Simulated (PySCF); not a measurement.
# C4H6SSi: NMR shifts, electronic excitations and K edges in gas and solvents, part 2 of 2

PySCF 2.14.0. Atoms count from 0.

### 6 Excited states and response: PBE0/def2-SVPD in acetone

What the job is given:

```
{"job": {"kind": "uv", "xc": "PBE0", "basis": "def2-SVPD", "solvent": "acetone", "nstates": 6, "ntriplets": 0}, "charge": 0, "multiplicity": 1}
Si     2.264407     0.048211    -0.166526
C      0.400491    -0.021312    -0.107240
C     -0.415356     0.405464     0.921888
C     -1.799992     0.215301     0.665294
C     -2.026355    -0.356545    -0.560206
S     -0.560368    -0.658753    -1.393351
H      2.741081     0.881317    -1.312197
H      2.854204    -1.316959    -0.315692
H      2.730169     0.653350     1.116336
H     -0.024737     0.845847     1.841647
H     -2.597148     0.489467     1.357967
H     -2.982557    -0.614350    -1.015214
```

With the program's defaults for keys left out, this is: TDDFT PBE0/def2-SVPD, vertical, IEF-PCM acetone (non-equilibrium linear response), core orbitals frozen in the response.

Output:

```text
coarse grid: 11312 points
cycle   1  E = -842.8261769319  dE =  7.556e-01  |g| = 2.820e-01  |ddm| = 5.931e+00
cycle   2  E = -842.8128840733  dE =  1.329e-02  |g| = 3.543e-01  |ddm| = 1.443e+00
cycle   3  E = -842.8484744009  dE = -3.559e-02  |g| = 4.541e-02  |ddm| = 8.629e-01
cycle   4  E = -842.8489566220  dE = -4.822e-04  |g| = 2.303e-02  |ddm| = 1.385e-01
cycle   5  E = -842.8490948202  dE = -1.382e-04  |g| = 6.052e-03  |ddm| = 5.998e-02
cycle   6  E = -842.8491040290  dE = -9.209e-06  |g| = 1.847e-03  |ddm| = 1.486e-02
final grid: 100736 points
cycle   7  E = -842.9443204654  dE = -8.819e-06  |g| = 8.763e-03  |ddm| = 1.079e-01
cycle   8  E = -842.9442949215  dE =  2.554e-05  |g| = 1.281e-02  |ddm| = 4.279e-02
cycle   9  E = -842.9443419810  dE = -4.706e-05  |g| = 1.078e-03  |ddm| = 2.929e-02
cycle  10  E = -842.9443422775  dE = -2.965e-07  |g| = 2.470e-04  |ddm| = 2.574e-03
cycle  11  E = -842.9443422931  dE = -1.556e-08  |g| = 7.262e-05  |ddm| = 7.706e-04
cycle  12  E = -842.9443422943  dE = -1.272e-09  |g| = 2.802e-05  |ddm| = 2.285e-04
cycle  13  E = -842.9443422945  dE = -1.953e-10  |g| = 8.680e-06  |ddm| = 7.855e-05
converged SCF energy = -842.9443422945

Static polarisability (au): isotropic 127.235, principal 90.349 137.431 153.926

Singlet excitations
state   eV       nm        f      main configurations
  1   5.4297    228.3   0.22312   H->L 0.90
  2   5.6501    219.4   0.12781   H-1->L 0.83, H->L+5 0.09
  3   6.1595    201.3   0.00155   H->L+1 0.90
  4   6.4249    193.0   0.00004   H-1->L+1 0.78, H-1->L+2 0.12
  5   6.4807    191.3   0.00251   H->L+2 0.80, H->L+3 0.10
  6   6.7036    185.0   0.00045   H->L+3 0.82
```

It took 47 s on 1 thread, shared host.

This run: HOMO -7.04 eV, LUMO -0.90 eV; lowest singlet 5.43 eV.

### 7 Excited states and response: PBE0/def2-SVPD in tetrahydrofuran

Settings changed since step 6:

```diff
@@ -1,2 +1,2 @@
-{"job": {"kind": "uv", "xc": "PBE0", "basis": "def2-SVPD", "solvent": "acetone", "nstates": 6, "ntriplets": 0}, "charge": 0, "multiplicity": 1}
+{"job": {"kind": "uv", "xc": "PBE0", "basis": "def2-SVPD", "solvent": "tetrahydrofuran", "nstates": 6, "ntriplets": 0}, "charge": 0, "multiplicity": 1}
 Si     2.264407     0.048211    -0.166526
```

With the program's defaults for keys left out, this is: TDDFT PBE0/def2-SVPD, vertical, IEF-PCM tetrahydrofuran (non-equilibrium linear response), core orbitals frozen in the response.

Output:

```text
coarse grid: 11312 points
cycle   1  E = -842.8253852719  dE =  7.564e-01  |g| = 2.837e-01  |ddm| = 5.930e+00
cycle   2  E = -842.8107575027  dE =  1.463e-02  |g| = 3.616e-01  |ddm| = 1.455e+00
cycle   3  E = -842.8478538319  dE = -3.710e-02  |g| = 4.740e-02  |ddm| = 8.942e-01
cycle   4  E = -842.8483836333  dE = -5.298e-04  |g| = 2.403e-02  |ddm| = 1.451e-01
cycle   5  E = -842.8485349683  dE = -1.513e-04  |g| = 6.211e-03  |ddm| = 6.273e-02
cycle   6  E = -842.8485446432  dE = -9.675e-06  |g| = 1.969e-03  |ddm| = 1.554e-02
final grid: 100736 points
cycle   7  E = -842.9437649442  dE = -8.151e-06  |g| = 8.956e-03  |ddm| = 1.082e-01
cycle   8  E = -842.9437362985  dE =  2.865e-05  |g| = 1.332e-02  |ddm| = 4.458e-02
cycle   9  E = -842.9437873618  dE = -5.106e-05  |g| = 1.172e-03  |ddm| = 3.095e-02
cycle  10  E = -842.9437877150  dE = -3.532e-07  |g| = 2.555e-04  |ddm| = 2.768e-03
cycle  11  E = -842.9437877317  dE = -1.675e-08  |g| = 7.603e-05  |ddm| = 8.177e-04
cycle  12  E = -842.9437877331  dE = -1.387e-09  |g| = 2.974e-05  |ddm| = 2.329e-04
cycle  13  E = -842.9437877333  dE = -2.235e-10  |g| = 9.133e-06  |ddm| = 8.440e-05
converged SCF energy = -842.9437877333

Static polarisability (au): isotropic 121.220, principal 85.068 130.164 148.426

Singlet excitations
state   eV       nm        f      main configurations
  1   5.4228    228.6   0.22851   H->L 0.90
  2   5.6407    219.8   0.13184   H-1->L 0.83, H->L+5 0.08
  3   6.1488    201.6   0.00162   H->L+1 0.91
  4   6.4092    193.4   0.00001   H-1->L+1 0.80, H-1->L+2 0.12
  5   6.4850    191.2   0.00255   H->L+2 0.80, H->L+3 0.11
  6   6.6910    185.3   0.00040   H->L+3 0.81
```

Wall time 47 s (1 thread, shared host).

Key values: HOMO -7.03 eV, LUMO -0.89 eV; lowest singlet 5.42 eV.

### 8 K-edge absorption: BHandHLYP/def2-SVPD+aug-pcX-1+pcseg-1

Settings changed since step 7:

```diff
@@ -1,2 +1,2 @@
-{"job": {"kind": "uv", "xc": "PBE0", "basis": "def2-SVPD", "solvent": "tetrahydrofuran", "nstates": 6, "ntriplets": 0}, "charge": 0, "multiplicity": 1}
+{"job": {"kind": "xas", "xc": "BHandHLYP", "basis": {"default": "aug-pcX-1", "H": "pcseg-1", "Si": "def2-SVPD", "S": "def2-SVPD"}}, "charge": 0, "multiplicity": 1}
 Si     2.264407     0.048211    -0.166526
```

With the program's defaults for keys left out, this is: core-valence-separated TDA BHandHLYP/aug-pcX-1 H:pcseg-1 Si:def2-SVPD S:def2-SVPD, K edges, non-relativistic, gas phase.

Output:

```text
coarse grid: 11312 points
cycle   1  E = -843.2652464164  dE =  9.471e-01  |g| = 2.664e-01  |ddm| = 4.963e+00
cycle   2  E = -843.2814306525  dE = -1.618e-02  |g| = 1.809e-01  |ddm| = 8.701e-01
cycle   3  E = -843.2884391563  dE = -7.009e-03  |g| = 8.378e-02  |ddm| = 3.719e-01
cycle   4  E = -843.2904038174  dE = -1.965e-03  |g| = 1.680e-02  |ddm| = 1.389e-01
cycle   5  E = -843.2904842583  dE = -8.044e-05  |g| = 4.496e-03  |ddm| = 3.959e-02
cycle   6  E = -843.2904898086  dE = -5.550e-06  |g| = 1.500e-03  |ddm| = 9.747e-03
final grid: 100736 points
cycle   7  E = -843.3656391773  dE = -4.562e-05  |g| = 3.320e-03  |ddm| = 5.655e-02
cycle   8  E = -843.3656378441  dE =  1.333e-06  |g| = 3.832e-03  |ddm| = 9.547e-03
cycle   9  E = -843.3656417394  dE = -3.895e-06  |g| = 4.439e-04  |ddm| = 5.697e-03
cycle  10  E = -843.3656417778  dE = -3.845e-08  |g| = 2.856e-04  |ddm| = 1.037e-03
cycle  11  E = -843.3656417993  dE = -2.146e-08  |g| = 2.687e-05  |ddm| = 4.501e-04
cycle  12  E = -843.3656417997  dE = -3.915e-10  |g| = 1.606e-05  |ddm| = 9.024e-05
converged SCF energy = -843.3656417997

C K edge
   eV          f      from atoms
  283.145   0.01914   C1 C2
  283.156   0.08015   C2 C1
  283.320   0.05439   C4
  283.380   0.06936   C3
  285.621   0.01174   C3
  285.645   0.03744   C1
  285.984   0.01485   C3
  286.063   0.00965   C2
  286.093   0.03515   C4
  286.178   0.01750   C2
  286.619   0.02095   C1
  286.638   0.02061   C4
  286.891   0.00272   C1
  286.910   0.00353   C3
  287.046   0.00772   C2
  287.302   0.00268   C1
  287.367   0.00082   C3 C2
  287.368   0.00232   C2 C3
  287.395   0.00560   C1
  287.456   0.00539   C3
```

It took 38 s on 1 thread, shared host.

### 9 Run by run: NMR shifts

Shifts (ppm) of some atoms, chosen among heavy atoms and hydrogens apart, with basis size and wall time:

```csv
run,C2,C4,C1,C3,H11,H10,S5,functions,time
PBE0/pcSseg-1 in acetone,146.6,144.9,134.6,134.4,7.90,7.45,251,146,40 s
PBE0/pcSseg-1 in tetrahydrofuran,146.2,144.5,134.5,134.1,7.85,7.41,251,146,34 s
```

The continuum's effect on the ground state:

```csv
solvent,ε,polarisation energy (Eh),μ (D)
tetrahydrofuran,7.43,-0.0034,1.22
acetone,20.49,-0.0041,1.26
```

### 10 Run by run: electronic excitations

Excitations and ground-state properties, with basis size and wall time:

| run | lowest singlet (eV) | brightest (eV) | f | gap (eV) | α (Å³) | μ (D) | functions | time |
| --- | --- | --- | --- | --- | --- | --- | --- | --- |
| PBE0/def2-SVPD | 5.49 | 5.49 | 0.166 | 6.14 | 13.55 | 1.04 | 179 | 55 s |
| PBE0/def2-SVPD in acetone | 5.43 | 5.43 | 0.223 | 6.14 | 18.85 | 1.40 | 179 | 47 s |
| PBE0/def2-SVPD in tetrahydrofuran | 5.42 | 5.42 | 0.229 | 6.14 | 17.96 | 1.35 | 179 | 47 s |

The continuum's effect on the ground state:

| solvent | ε | polarisation energy (Eh) | μ (D) |
| --- | --- | --- | --- |
| tetrahydrofuran | 7.43 | -0.0034 | 1.35 |
| acetone | 20.49 | -0.0041 | 1.40 |

### 11 Results

The summary covers parts 1 to 2.

| quantity | value |
| --- | --- |
| point group | Cs |
| rotational constants (main isotopes) | 5.14, 1.75, 1.32 GHz |
| 13C shifts against TMS (PBE0/pcSseg-1, acetone) | 146.6, 144.9, 134.6, 134.4 ppm |
| 1H shifts against TMS (PBE0/pcSseg-1, acetone, means over atoms taken as alike) | 7.90, 7.67, 7.45, 4.61 ppm |
| 29Si shifts against TMS (PBE0/pcSseg-1, acetone) | -73.7 ppm |
| 33S shifts against CS2 (PBE0/pcSseg-1, acetone) | 251 ppm |
| lowest singlet (PBE0/def2-SVPD) | 5.49 eV (226 nm), f = 0.166 |
| C K edge | first line 283.14 eV, strongest 283.16 eV (f = 0.080) |
| range of the shift of S5 | 251 to 251 ppm |
| range of the lowest singlet | 5.42 to 5.49 eV |

**Reading.** Relaxing lowered the energy by 0.067 eV in 5 steps; the close pair that moved most is Si0–H7, from 1.464 to 1.495 Å. At PBE0/pcSseg-1: Shielding is most anisotropic at S5 (span 290 ppm, paramagnetic term -812 ppm). NICS(1)zz of -29 ppm above the planar ring from C1 marks a diatropic (aromatic) ring current. The lowest singlet, at 5.49 eV, is HOMO→LUMO 0.86, HOMO−1→LUMO 0.09 and is bright. At the C edge the strongest single line lifts a 1s electron of C2 into several orbitals, led by LUMO (weight 0.62), 0.0 eV above the first line. Absolute edge energies from this method are off by several eV; spacings are better. The continuum holds electrostatics alone: no hydrogen bonds to the solvent, and the gas-phase geometry is kept. The lowest singlet runs from 5.42 eV (PBE0/def2-SVPD in tetrahydrofuran) to 5.49 eV (PBE0/def2-SVPD), while the orbital gap is 6.14 eV. The lowest state need not be the same one in every run.
